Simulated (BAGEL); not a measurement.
# AlGeH4Cl (SMILES [Cl][AlH][GeH3]), step by step

We compute a single-point energy (HF/cc-pVDZ), then the energy (NEVPT2(2,2)/cc-pVDZ) of AlGeH4Cl. 

The results are computed with BAGEL 1.2.2.

2 further runs of the same task are left out: 2 set aside as unsound or not needed.

### 1 The system as given

The species is AlGeH4Cl (7 atoms), meant as a singlet with charge 0. SMILES: `[Cl][AlH][GeH3]`. The Al2–H4 distance was set to 2.133 Å, away from the relaxed value. At this shape a bond of the SMILES string is far longer than usual.

Bond lengths: Cl1–Al2 2.102 Å, Al2–Ge3 2.467 Å, Ge3–H5 1.540 Å, Ge3–H6 1.540 Å, Ge3–H7 1.540 Å. Angles: Cl1–Al2–Ge3 116.8°, Al2–Ge3–H5 111.0°, Al2–Ge3–H6 111.0°, Al2–Ge3–H7 112.3°, H5–Ge3–H6 107.2°, H5–Ge3–H7 107.6°, H6–Ge3–H7 107.6°.

### 2 A single-point energy at HF/cc-pVDZ (density fitting with svp-jkfit) (run 1)

The input, hf.json:

```json
{ "bagel" : [

{
  "title" : "molecule",
  "basis" : "cc-pvdz.json",
  "df_basis" : "svp-jkfit",
  "angstrom" : true,
  "geometry" : [
    { "atom" : "Cl", "xyz" : [   -2.781014,   -1.066147,   -0.244324 ] },
    { "atom" : "Al", "xyz" : [   -0.707114,   -0.853647,    0.027076 ] },
    { "atom" : "Ge", "xyz" : [    0.219386,    1.420853,   -0.210724 ] },
    { "atom" : "H", "xyz" : [    0.379500,   -2.632000,    0.480000 ] },
    { "atom" : "H", "xyz" : [   -0.056014,    1.983553,   -1.617324 ] },
    { "atom" : "H", "xyz" : [   -0.425714,    2.387453,    0.799376 ] },
    { "atom" : "H", "xyz" : [    1.741986,    1.458353,    0.015676 ] }
  ]
},
{
  "title" : "hf"
},
{
  "title" : "print",
  "file" : "orbitals.molden",
  "orbitals" : true
}

]}
```

The basis set cc-pVDZ is read from a file made from the Basis Set Exchange's data (not shown).

Run with:

```console
$ BAGEL_NUM_THREADS=1 BAGEL hf.json > hf.out
```

Log:

```text
* using 1 threads per process

  ===============================================================
  ===============================================================

  *** Geometry ***

  { "atom" : "Cl", "xyz" : [     -5.255355,     -2.014726,     -0.461705 ] },
  { "atom" : "Al", "xyz" : [     -1.336252,     -1.613159,      0.051166 ] },
  { "atom" : "Ge", "xyz" : [      0.414579,      2.685023,     -0.398211 ] },
  { "atom" : "H", "xyz" : [      0.717151,     -4.973759,      0.907069 ] },
  { "atom" : "H", "xyz" : [     -0.105851,      3.748372,     -3.056299 ] },
  { "atom" : "H", "xyz" : [     -0.804483,      4.511632,      1.510602 ] },
  { "atom" : "H", "xyz" : [      3.291876,      2.755888,      0.029623 ] },

  Number of auxiliary basis functions:      594

  Since a DF basis is specified, we compute 2- and 3-index integrals:
    o Being stored without compression. Storage requirement is 0.033 GB

  Number of basis functions:       83
  Number of electrons      :       66

    * METHOD: MOLECULE                             0.38

  *** RHF ***

  === Nuclear Repulsion ===
   274.5760659536

      * DIIS with orbital gradients will be used.

  === RHF iteration (cc-pvdz.json) ===
      0      -2779.02587604          0.00709064           0.15
      1      -2779.09526584          0.00273378           0.14
      2      -2779.10402021          0.00086175           0.14
      3      -2779.10507169          0.00010077           0.14
      4      -2779.10508527          0.00002826           0.14
      5      -2779.10508646          0.00000627           0.14
      6      -2779.10508653          0.00000146           0.14
      7      -2779.10508654          0.00000031           0.14
      8      -2779.10508654          0.00000010           0.14
      9      -2779.10508654          0.00000003           0.14
     10      -2779.10508654          0.00000001           0.14
    * SCF iteration converged.

    * Permanent dipole moment:
           (   -0.326169,    -0.501726,     0.033930) a.u.

    * METHOD: HF                                   1.88

    * METHOD: PRINT                                0.01

  ===============================================================
```

It took 2.4 s on 1 thread of Arm Neoverse V2, shared host; peak memory 0.15 GiB.

### 3 A single-point energy at NEVPT2(2,2)/cc-pVDZ (density fitting with svp-jkfit) (run 2)

The input, input.json:

```json
{ "bagel" : [

{
  "title" : "molecule",
  "basis" : "cc-pvdz.json",
  "df_basis" : "svp-jkfit",
  "angstrom" : true,
  "geometry" : [
    { "atom" : "Cl", "xyz" : [   -2.781014,   -1.066147,   -0.244324 ] },
    { "atom" : "Al", "xyz" : [   -0.707114,   -0.853647,    0.027076 ] },
    { "atom" : "Ge", "xyz" : [    0.219386,    1.420853,   -0.210724 ] },
    { "atom" : "H", "xyz" : [    0.379500,   -2.632000,    0.480000 ] },
    { "atom" : "H", "xyz" : [   -0.056014,    1.983553,   -1.617324 ] },
    { "atom" : "H", "xyz" : [   -0.425714,    2.387453,    0.799376 ] },
    { "atom" : "H", "xyz" : [    1.741986,    1.458353,    0.015676 ] }
  ]
},
{ "title" : "hf" },
{ "title" : "nevpt2", "nstate" : 1, "nact" : 2, "nclosed" : 32, "active" : [33, 35], "maxiter" : 200, "natocc" : true, "ncore" : 19 },
{ "title" : "print", "file" : "orbitals.molden", "orbitals" : true }

]}
```

The basis set cc-pVDZ is read from a file made from the Basis Set Exchange's data (not shown).

Run with:

```console
$ BAGEL_NUM_THREADS=1 BAGEL input.json > input.out
```

Log:

```text
* using 1 threads per process

  ===============================================================
  ===============================================================

  *** Geometry ***

  { "atom" : "Cl", "xyz" : [     -5.255355,     -2.014726,     -0.461705 ] },
  { "atom" : "Al", "xyz" : [     -1.336252,     -1.613159,      0.051166 ] },
  { "atom" : "Ge", "xyz" : [      0.414579,      2.685023,     -0.398211 ] },
  { "atom" : "H", "xyz" : [      0.717151,     -4.973759,      0.907069 ] },
  { "atom" : "H", "xyz" : [     -0.105851,      3.748372,     -3.056299 ] },
  { "atom" : "H", "xyz" : [     -0.804483,      4.511632,      1.510602 ] },
  { "atom" : "H", "xyz" : [      3.291876,      2.755888,      0.029623 ] },

  Number of auxiliary basis functions:      594

  Since a DF basis is specified, we compute 2- and 3-index integrals:
    o Being stored without compression. Storage requirement is 0.033 GB

  Number of basis functions:       83
  Number of electrons      :       66

    * METHOD: MOLECULE                             0.38

  *** RHF ***

  === Nuclear Repulsion ===
   274.5760659536

      * DIIS with orbital gradients will be used.

  === RHF iteration (cc-pvdz.json) ===
      0      -2779.02587604          0.00709064           0.15
      1      -2779.09526584          0.00273378           0.15
      2      -2779.10402021          0.00086175           0.15
      3      -2779.10507169          0.00010077           0.15
      4      -2779.10508527          0.00002826           0.15
      5      -2779.10508646          0.00000627           0.15
      6      -2779.10508653          0.00000146           0.15
      7      -2779.10508654          0.00000031           0.15
      8      -2779.10508654          0.00000010           0.15
      9      -2779.10508654          0.00000003           0.15
     10      -2779.10508654          0.00000001           0.15
    * SCF iteration converged.

    * Permanent dipole moment:
           (   -0.326169,    -0.501726,     0.033930) a.u.

    * METHOD: HF                                   1.94

    * freezing 19 orbitals
  ---------------------------
      CASSCF calculation
  ---------------------------

    ==== Active orbitals : =====
         Orbital 33
         Orbital 35
    ============================

    * nstate   :      1
    * nclosed  :     32
    * nact     :      2
    * nvirt    :     49
  === CASSCF iteration (cc-pvdz.json) ===

    * Using the second-order algorithm

      0  0     -2779.10883346     6.92e-04      0.04

      1  0     -2779.12724679     1.44e-03      0.65

      2  0     -2779.12904608     2.75e-04      0.74

      3  0     -2779.12911570     9.23e-05      0.72

      4  0     -2779.12912110     2.83e-05      0.70

      5  0     -2779.12912156     8.36e-06      0.71

      6  0     -2779.12912160     2.45e-06      0.71

      7  0     -2779.12912160     7.16e-07      0.72

      8  0     -2779.12912160     2.09e-07      0.70

      9  0     -2779.12912160     6.10e-08      0.67

     10  0     -2779.12912160     1.78e-08      0.62

     11  0     -2779.12912160     5.20e-09      0.60

    * Second-order optimization converged. *

     guess   0:   closed 1.                   open ..

  === FCI iteration ===

      0  0     -2779.10415368     6.56e-02      0.00
      1  0     -2779.12911995     4.43e-04      0.00
      2  0 *   -2779.12912160     2.95e-16      0.00

     * ci vector, state   0, <S^2> = 0.0000
       2.     0.9823896486
       .2    -0.1868437271

  === DF-NEVPT2 calculation ===

    * 3-index integral transformation done
    * assembly done

      NEVPT2 correlation energy:   -0.2983722284      0.13

          (+0)     -0.2759091300
          (+0)'    -0.0022754249
          (+1)     -0.0051474333
          (+1)'    -0.0000000000
          (+2)     -0.0001527875
          (-1)     -0.0087063083
          (-1)'     0.0000000000
          (-2)     -0.0061811444

      NEVPT2 total energy:       -2779.4274938271

    * METHOD: NEVPT2                               8.25

    * METHOD: PRINT                                0.01

  ===============================================================
```

Wall time 11 s (1 thread of Arm Neoverse V2, shared host); peak memory 0.15 GiB.

### 4 What came out

| quantity | value |
| --- | --- |
| run 1, HF/cc-pVDZ: total energy | -2779.10509 Eh |
| run 1, HF/cc-pVDZ: dipole moment | 1.52 D |
| run 1, HF/cc-pVDZ: HOMO energy | -9.93 eV |
| run 1, HF/cc-pVDZ: LUMO energy | 0.62 eV |
| run 1, HF/cc-pVDZ: HOMO–LUMO gap | 10.55 eV |
| run 2, NEVPT2(2,2)/cc-pVDZ: total energy | -2779.42749 Eh |
